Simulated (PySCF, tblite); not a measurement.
**C2H6BrSi3 radical: geometry, infrared bands and EPR parameters**

Wanted: the infrared bands and EPR parameters of C2H6BrSi3 radical (`C#C[Si@@H]([SiH3])[SiH]Br`), by calculation.

The runs use tblite 0.8.0 and PySCF 2.14.0, with density-fitted response routines of our own; the level of theory stands in each step. All values are computed, except where a source is named. Atoms are numbered from 0 throughout.

## 1. The molecule as given

12 atoms, charge 0, multiplicity 2; geometry from: force field or distance geometry start.

Bonds of the start (Å): C0–C1 1.21, C1–Si2 1.81, Si2–Si3 2.25, Si2–Si4 2.19, Si4–Br5 2.22, C0–H6 1.07, Si2–H7 1.47, Si3–H8 1.48, Si3–H9 1.48, Si3–H10 1.46, Si4–H11 1.45.

## 2. Optimising the geometry with GFN2-xTB

What the job is given:

```
{"job": {"kind": "relax", "xc": "GFN2-xTB", "basis": "xTB"}, "charge": 0, "multiplicity": 2}
C     -2.384700    -1.494300     0.430000
C     -1.416200    -0.946000    -0.041900
Si     0.045800    -0.129400    -0.721700
Si     0.123200     1.968600     0.080800
Si     1.927700    -1.129000    -0.226600
Br     1.741500    -3.127700     0.715600
H     -3.264100    -1.948200     0.830500
H     -0.107900    -0.081400    -2.184800
H     -0.098600     1.906800     1.539300
H     -0.972900     2.767000    -0.511500
H      1.441100     2.485300    -0.259400
H      2.966000    -0.272300     0.323600
```

Launch:

```
> OMP_NUM_THREADS=1 python probes_run.py task.json out
```

The driver reads the jobs from task.json and runs them one after another.

The log of the run:

```text
step      E/eV     max force
  0    -448.84807    1.741
  1    -448.93678    1.996
  2    -448.95463    3.780
  3    -449.04073    0.742
  4    -449.07963    0.743
  5    -449.13062    1.111
  6    -449.15345    0.622
  7    -449.17941    0.516
  8    -449.20325    0.790
  9    -449.22004    0.788
 10    -449.22727    0.329
 11    -449.23109    0.182
 12    -449.23325    0.233
 13    -449.23474    0.155
 14    -449.23582    0.091
 15    -449.23698    0.161
 16    -449.23845    0.254
 17    -449.24006    0.218
 18    -449.24139    0.148
 19    -449.24227    0.102
 20    -449.24282    0.107
 21    -449.24326    0.081
 22    -449.24381    0.085
 23    -449.24463    0.100
 24    -449.24577    0.187
 25    -449.24691    0.183
 26    -449.24764    0.090
 27    -449.24803    0.049
 28    -449.24836    0.095
 29    -449.24892    0.146
 30    -449.24982    0.153
 31    -449.25096    0.150
 32    -449.25181    0.086
 33    -449.25228    0.054
 34    -449.25260    0.050
 35    -449.25301    0.085
 36    -449.25387    0.122
 37    -449.25548    0.165
 38    -449.25780    0.203
 39    -449.25971    0.152
 40    -449.26073    0.081
 41    -449.26126    0.105
 42    -449.26187    0.147
 43    -449.26270    0.166
 44    -449.26350    0.130
 45    -449.26396    0.064
 46    -449.26415    0.030
 47    -449.26424    0.034
 48    -449.26433    0.031
 49    -449.26446    0.032
 50    -449.26463    0.047
 51    -449.26484    0.042
 52    -449.26503    0.040
 53    -449.26513    0.026
 54    -449.26519    0.016
 55    -449.26523    0.016
 56    -449.26533    0.028
 57    -449.26550    0.048
 58    -449.26578    0.064
 59    -449.26604    0.053
 60    -449.26621    0.038
 61    -449.26632    0.039
 62    -449.26647    0.039
 63    -449.26675    0.060
 64    -449.26713    0.072
 65    -449.26746    0.049
 66    -449.26761    0.028
 67    -449.26769    0.031
 68    -449.26780    0.034
 69    -449.26802    0.058
 70    -449.26842    0.074
 71    -449.26892    0.070
 72    -449.26932    0.055
 73    -449.26954    0.041
 74    -449.26970    0.049
 75    -449.26993    0.062
 76    -449.27045    0.067
 77    -449.27110    0.057
 78    -449.27151    0.053
 79    -449.27168    0.038
 80    -449.27180    0.035
 81    -449.27199    0.043
 82    -449.27258    0.066
 83    -449.27322    0.072
 84    -449.27397    0.066
 85    -449.27458    0.068
 86    -449.27510    0.063
 87    -449.27575    0.074
 88    -449.27658    0.099
 89    -449.27831    0.114
 90    -449.27898    0.203
 91    -449.28197    0.138
 92    -449.28432    0.140
 93    -449.28426    0.277
 94    -449.28753    0.126
 95    -449.28952    0.100
 96    -449.29373    0.208
 97    -449.29702    0.106
 98    -449.29937    0.192
 99    -449.30108    0.148
100    -449.30272    0.205
101    -449.30410    0.290
102    -449.30527    0.209
103    -449.30611    0.158
104    -449.30690    0.072
105    -449.30799    0.134
106    -449.30847    0.070
107    -449.30897    0.055
108    -449.30939    0.043
109    -449.30969    0.060
110    -449.31002    0.067
111    -449.31033    0.071
112    -449.31066    0.056
113    -449.31100    0.057
114    -449.31136    0.079
115    -449.31175    0.092
116    -449.31237    0.092
117    -449.31267    0.033
118    -449.31280    0.022
119    -449.31285    0.034
120    -449.31291    0.031
121    -449.31297    0.022
122    -449.31304    0.025
123    -449.31314    0.022
124    -449.31324    0.018
125    -449.31331    0.014
126    -449.31335    0.010
127    -449.31339    0.011
128    -449.31342    0.012
129    -449.31344    0.011
130    -449.31345    0.009
```

The steps of the relaxation: (not every step is listed)

```csv
step,energy from step 0 (eV),largest force (eV/Å)
0,0.0000,1.7411
1,-0.0887,1.9957
2,-0.1066,3.7802
3,-0.1927,0.7418
4,-0.2316,0.7426
5,-0.2826,1.1110
6,-0.3054,0.6225
7,-0.3313,0.5164
8,-0.3552,0.7896
19,-0.3942,0.1018
30,-0.4017,0.1526
41,-0.4132,0.1049
52,-0.4170,0.0405
63,-0.4187,0.0601
74,-0.4216,0.0491
85,-0.4265,0.0682
96,-0.4457,0.2079
107,-0.4609,0.0552
118,-0.4647,0.0220
125,-0.4652,0.0136
126,-0.4653,0.0104
127,-0.4653,0.0112
128,-0.4654,0.0122
129,-0.4654,0.0114
130,-0.4654,0.0094
```

Distances of close pairs at the start and the end, largest changes first:

| bond | before (Å) | after (Å) | change (Å) |
| --- | --- | --- | --- |
| Si2–Si4 | 2.188 | 2.310 | +0.122 |
| Si2–Si3 | 2.248 | 2.328 | +0.080 |
| Si4–Br5 | 2.217 | 2.279 | +0.062 |
| C1–Si2 | 1.807 | 1.855 | +0.047 |
| Si4–H11 | 1.454 | 1.472 | +0.018 |
| Si3–H9 | 1.480 | 1.464 | -0.015 |
| Si3–H8 | 1.477 | 1.461 | -0.015 |
| C0–H6 | 1.068 | 1.053 | -0.015 |

The final coordinates are the input of the step that follows.

## 3. Infrared spectrum with GFN2-xTB

What the job is given:

```
{"job": {"kind": "ir", "xc": "GFN2-xTB", "basis": "xTB"}, "charge": 0, "multiplicity": 2}
C     -2.488638    -1.569963     0.114353
C     -1.485659    -1.001738    -0.228377
Si     0.049052    -0.077065    -0.707077
Si     0.056689     2.037365     0.266435
Si     1.696593    -1.639384    -0.283072
Br     2.192410    -1.714400     1.940327
H     -3.363365    -2.077774     0.405555
H      0.014383    -0.055774    -2.187162
H      0.007422     1.905928     1.720919
H     -1.050599     2.881936    -0.186247
H      1.314091     2.699062    -0.099981
H      3.058818    -1.388879    -0.781700
```

The log of the run:

```text
mode    cm-1     km/mol
  1      17.6      1.76
  2      22.6      0.64
  3      42.1      1.12
  4      80.7      2.25
  5      88.9      1.04
  6     132.7      4.70
  7     238.0     14.19
  8     253.6     35.09
  9     321.5     11.97
 10     358.9      4.22
 11     392.6      1.33
 12     423.5     25.54
 13     442.3     32.65
 14     504.7      3.30
 15     590.2    359.48
 16     607.6    108.43
 17     666.1    153.33
 18     673.0     38.05
 19     678.5     51.91
 20     687.2    144.45
 21     769.0    596.88
 22     795.2    149.28
 23     803.6    142.34
 24    2080.1    338.38
 25    2154.8    306.37
 26    2196.1     18.31
 27    2221.1    293.88
 28    2241.5    337.29
 29    2277.6    253.12
 30    3350.7      0.80
```

Hardware: 1 thread of Arm Neoverse V1, shared host.

Which atoms move in the most intense modes:

```csv
cm⁻¹,km/mol,atoms
590,359.5,H7 84 %
666,153.3,"H11 49 %, H6 25 %"
769,596.9,"H8 35 %, H9 28 %, H10 25 %"
2080,338.4,H7 97 %
2155,306.4,H11 96 %
2221,293.9,H10 97 %
2242,337.3,H9 97 %
2278,253.1,H8 96 %
```

## 4. g tensor and hyperfine couplings: B3LYP/def2-TZVP-core+pcH-1

The job, as its differences from that of step 3:

```diff
@@ -1,2 +1,2 @@
-{"job": {"kind": "ir", "xc": "GFN2-xTB", "basis": "xTB"}, "charge": 0, "multiplicity": 2}
+{"job": {"kind": "epr", "basis": "pcH-1"}, "charge": 0, "multiplicity": 2}
 C     -2.488638    -1.569963     0.114353
```

With the program's defaults for keys left out, this is: UKS B3LYP, def2-TZVP-core on Br, pcH-1 on C H Si, non-relativistic, mean-field spin-orbit, GIAO.

The log of the run:

```text
UKS, coarse grid
  cycle   1  E = -3522.40677383  |g| = 1.58e+00
  cycle   2  E = -3522.40346373  |g| = 5.71e-01
  cycle   3  E = -3522.44345456  |g| = 3.00e-01
  cycle   4  E = -3522.48165894  |g| = 1.00e-01
  cycle   5  E = -3522.48534784  |g| = 4.06e-02
  cycle   6  E = -3522.48617083  |g| = 9.98e-03
  cycle   7  E = -3522.48621443  |g| = 2.62e-03
  cycle   8  E = -3522.48621906  |g| = 6.63e-04
UKS, final grid
  cycle   1  E = -3522.48625262  |g| = 7.43e-04
  cycle   2  E = -3522.48625203  |g| = 1.32e-03
  cycle   3  E = -3522.48625293  |g| = 2.63e-04
  cycle   4  E = -3522.48625297  |g| = 5.54e-05
  cycle   5  E = -3522.48625297  |g| = 2.03e-05
E = -3522.48625297 Eh   <S^2> = 0.7524 (exact 0.7500)
g shifts (ppm)      1          2          3
  rmc          -161       -161       -161
  gc              5         61         55
  oz_so        -608      26371      46274
  total        -763      26272      46169
hyperfine (MHz)  atom isotope    a_iso     a_fc   dipolar eigenvalues
    0   13C      -0.88      -0.86     -0.68      0.06      0.62
    1   13C       2.27       2.26     -0.61     -0.50      1.11
    2  29Si     -51.78     -51.86    -19.36      8.43     10.93
    3  29Si     -37.66     -37.72    -10.36      4.76      5.60
    4  29Si    -544.18    -542.07   -152.03     74.49     77.54
    5  79Br      26.79      21.35   -102.84    -84.16    187.00
    6    1H       0.16       0.16     -0.55     -0.47      1.02
    7    1H      -3.41      -3.41     -2.62     -1.12      3.74
    8    1H      -1.16      -1.17     -1.21     -0.28      1.49
    9    1H      20.30      20.30     -1.17     -0.12      1.29
   10    1H      -2.21      -2.21     -1.28     -0.45      1.73
   11    1H      60.98      60.74     -7.97      1.07      6.90
```

Run time: 4.1 min. Hardware: 1 thread of Arm Neoverse V1, shared host; peak memory 1.4 GiB.

Principal g values 2.00156, 2.02859, 2.04849; g(iso) = 2.02621, against 2.00232 for a free electron.

Mean a(iso) over the nuclei that a row names, and the largest dipolar term of the row (other rows stand at the frozen geometry):

```
     nuclei  isotope  a(iso) (MHz)  a(iso) (G, at g = 2.0023)  largest dipolar term (MHz)
        Si4     29Si        -544.2                     -194.2                      -152.0
        H11       1H          61.0                       21.8                        -8.0
        Si2     29Si         -51.8                      -18.5                       -19.4
        Si3     29Si         -37.7                      -13.4                       -10.4
        Br5     79Br          26.8                        9.6                       187.0
H8, H9, H10       1H           5.6                        2.0                         1.7
         H7       1H          -3.4                       -1.2                         3.7
         C1      13C           2.3                        0.8                         1.1
         C0      13C          -0.9                       -0.3                        -0.7
         H6       1H           0.2                        0.1                         1.0
```

Mulliken spin populations:

```csv
atom,value (e)
C0,0.00
C1,0.00
Si2,0.05
Si3,0.04
Si4,0.82
Br5,0.07
H6,0.00
H7,0.00
H8,0.00
H9,0.01
H10,0.00
H11,0.02
```

In first order the couplings over 0.8 MHz of 1H, 79Br give 64 distinct lines over 57.7 G, if the averaged nuclei exchange fast; the same motion can average rows kept apart here too.

The fields below are evaluated on a grid from the run's orbitals.

ELF in a plane through or near 4 of the atoms.

Values, 10 rows by 14 columns:
```
0.00 0.00 0.00 0.00 0.00 0.00 0.00 0.00 0.00 0.00 0.00 0.00 0.00 0.00
0.00 0.00 0.00 0.00 0.00 0.21 0.44 0.02 0.00 0.00 0.00 0.00 0.00 0.00
0.00 0.00 0.00 0.00 0.08 0.99 1.00 0.64 0.00 0.00 0.00 0.00 0.00 0.00
0.00 0.00 0.01 0.88 0.86 0.28 0.81 0.11 0.02 0.29 0.20 0.04 0.00 0.00
0.00 0.00 0.06 1.00 1.00 0.35 0.88 0.50 0.66 0.83 0.65 0.88 0.20 0.00
0.00 0.00 0.00 0.06 0.03 0.12 0.56 0.09 0.89 0.75 0.67 0.42 0.03 0.00
0.00 0.00 0.00 0.00 0.03 0.23 0.65 0.79 0.18 0.11 0.20 0.03 0.00 0.00
0.00 0.00 0.00 0.00 0.45 0.96 0.14 0.16 0.96 0.19 0.00 0.00 0.00 0.00
0.00 0.00 0.00 0.00 0.23 0.78 0.34 0.73 0.79 0.09 0.00 0.00 0.00 0.00
0.00 0.00 0.00 0.00 0.00 0.00 0.00 0.01 0.01 0.01 0.00 0.00 0.00 0.00
```
The map spans 13.0 Å across and 11.3 Å up, centred on the molecule. Atoms in the plane (x, y in Å): C1 (1.8, 0.2), Si4 (-0.3, -2.3), H9 (-1.0, 2.9), H10 (-2.7, 1.2).

log10 of the density (e/Å³) in the same plane.

Ten even steps from ' ' (-4.0) to '@' (1.6):
```
                                                        
                    ........                            
                ..::::--::::..                          
              ..::--========::..                        
          ....::--==++****++--::..                      
          ::::--==++**####++==--::::::::::....          
        ..--==++++********++==--------------::..        
        ::--++**##**##%%****++====++++++++====--::      
        ::--++**##**********++++******##****++==--..    
        ..--====++++++**********##@@######****==--..    
          ..::------==++****##****####****++==--::..    
            ....::--==++********++++++++++==--::..      
              ..----==++******++++======----::..        
            ..::--==++**##@@##**++==--::::..            
            ..::==++****##@@****++==--::                
            ..::--++++********++==--::..                
              ..--====++++======--::::..                
              ..::::------------::::......              
                  ....::::::::..............            
                                ..............          
```
The map spans 13.0 Å across and 11.3 Å up, centred on the molecule. Atoms in the plane (x, y in Å): C1 (1.8, 0.2), Si4 (-0.3, -2.3), H9 (-1.0, 2.9), H10 (-2.7, 1.2).

On the surface of density 0.002 e/bohr³ the electrostatic potential runs from -0.64 V near C0 to 1.52 V near H6.

The spin density lies nearest to Si4 64 %; Br5 11 %; H11 9 %; Si2 8 %.

## 5. Summary of results

```
                                                                  quantity                    value
                                 strongest single infrared mode (GFN2-xTB)     769 cm⁻¹, 597 km/mol
                                              zero-point energy (GFN2-xTB)            37.3 kcal/mol
                                                            g(iso) (B3LYP)                  2.02621
                                                                      ⟨S²⟩       0.752 (exact 0.75)
                                        largest a(iso) (averaged by class)  29Si on Si4, -544.2 MHz
potential on the surface of density 0.002 e/bohr³, 1st and 99th percentile       -0.64 V and 1.52 V
```

In words: Over 130 steps the energy fell by 0.465 eV; of the close pairs, Si2–Si4 changed most, 2.188 to 2.310 Å. All 30 modes are real, so the xTB geometry is a minimum. The strongest single mode, at 769 cm⁻¹, has its largest shares on H8, H9 and H10 (the list is cut at 3 atoms). GFN2-xTB is a fitted tight-binding method: band positions and strengths are rough. Its intensities can rank the bands wrongly. Most of the unpaired spin sits on Si4 (0.82 e). The isotropic g lies 23.9 ppt above the free-electron value. The hyperfine terms hold no scalar relativity, which the heavier nuclei need. These values are for one conformer; the search (at its own cheap level) found 2 more, at 0.71, 1.68 kcal/mol, and measured spectra average over such forms.
